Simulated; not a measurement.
A first try at a scan of the bond length of AlGe, using the DFT code, driven from Python.

`alge_scan.py`:
```python
"""Potential curve of AlGe along one bond."""

import warnings

import dft as az
from ase import Atoms
import numpy as np

warnings.simplefilter("ignore", az.DeckWarning)

atoms = Atoms(["Al", "Ge"], positions=[
    (0.0, 0.0, 0.0),
    (0.0, 0.0, 2.355),
])
system = az.Crystal.molecule_from_ase(atoms)

symbols = [site.symbol for site in system.cartesian_sites]
start = np.array([site.position_ang for site in system.cartesian_sites])
axis = (start[1] - start[0]) / np.linalg.norm(start[1] - start[0])
moving = [1]
lengths, energies = [2.0, 2.17, 2.36, 2.59, 2.94, 3.53, 4.24, 5.18], []
for length in lengths:
    xyz = start.copy()
    xyz[moving] += (length - np.linalg.norm(start[1] - start[0])) * axis
    point = az.Crystal.molecule()
    for symbol, xyz in zip(symbols, xyz):
        point = point.atom(symbol, xyz.tolist())
    calc = point.calculation()
    calc = calc.basis(gaussian="def2-TZVP")
    calc = calc.functional("R2SCAN0")
    calc = calc.spin("collinear", total=3)
    data = calc.run(threads=1, pin="off").report()
    energies.append(data["free_energy_ev"])
    print(f"r = {length:6.3f} A  E = {energies[-1]:.5f} eV  <S^2> = {abs(data['mean_field']['state']['spin_squared']):.3f}")

print("energy above the lowest point (eV):", [round(e - min(energies), 3) for e in energies])
```

```console
$ python alge_scan.py
Traceback (most recent call last):
  File "alge_scan.py", line 32, in <module>
    data = calc.run(threads=1, pin="off").report()
TypeError: 'dict' object is not callable
$ echo $?
1
```

Why does it end like this?

The fault: report is a dict, not a method. The change:

```diff
--- before
+++ after
@@ -31,3 +31,3 @@
     calc = calc.spin("collinear", total=3)
-    data = calc.run(threads=1, pin="off").report()
+    data = calc.run(threads=1, pin="off").report
     energies.append(data["free_energy_ev"])
```

The mended script runs so:

`python alge_scan.py` gives:
```text
r =  2.000 A  E = -63110.23589 eV  <S^2> = 3.755
r =  2.170 A  E = -63111.19967 eV  <S^2> = 3.756
r =  2.360 A  E = -63111.58948 eV  <S^2> = 3.757
r =  2.590 A  E = -63111.57109 eV  <S^2> = 3.759
r =  2.940 A  E = -63111.15180 eV  <S^2> = 3.760
r =  3.530 A  E = -63110.29962 eV  <S^2> = 3.760
r =  4.240 A  E = -63109.58750 eV  <S^2> = 3.763
r =  5.180 A  E = -63109.22625 eV  <S^2> = 3.766
energy above the lowest point (eV): [1.354, 0.39, 0.0, 0.018, 0.438, 1.29, 2.002, 2.363]
```

Notes:
- Total energies depend on the basis set; only differences at equal settings carry meaning.
- The basis set is modest, and single-reference methods fail as a bond breaks.
- The species is open-shell (spin multiplicity 4).
- The spin state was assumed, and another may lie lower.
- Run time: 73 s on 1 thread of Arm Neoverse V1, with other jobs on the host, peak memory 0.28 GiB.

(Lines on the test bed's own set-up are left out of the output.)
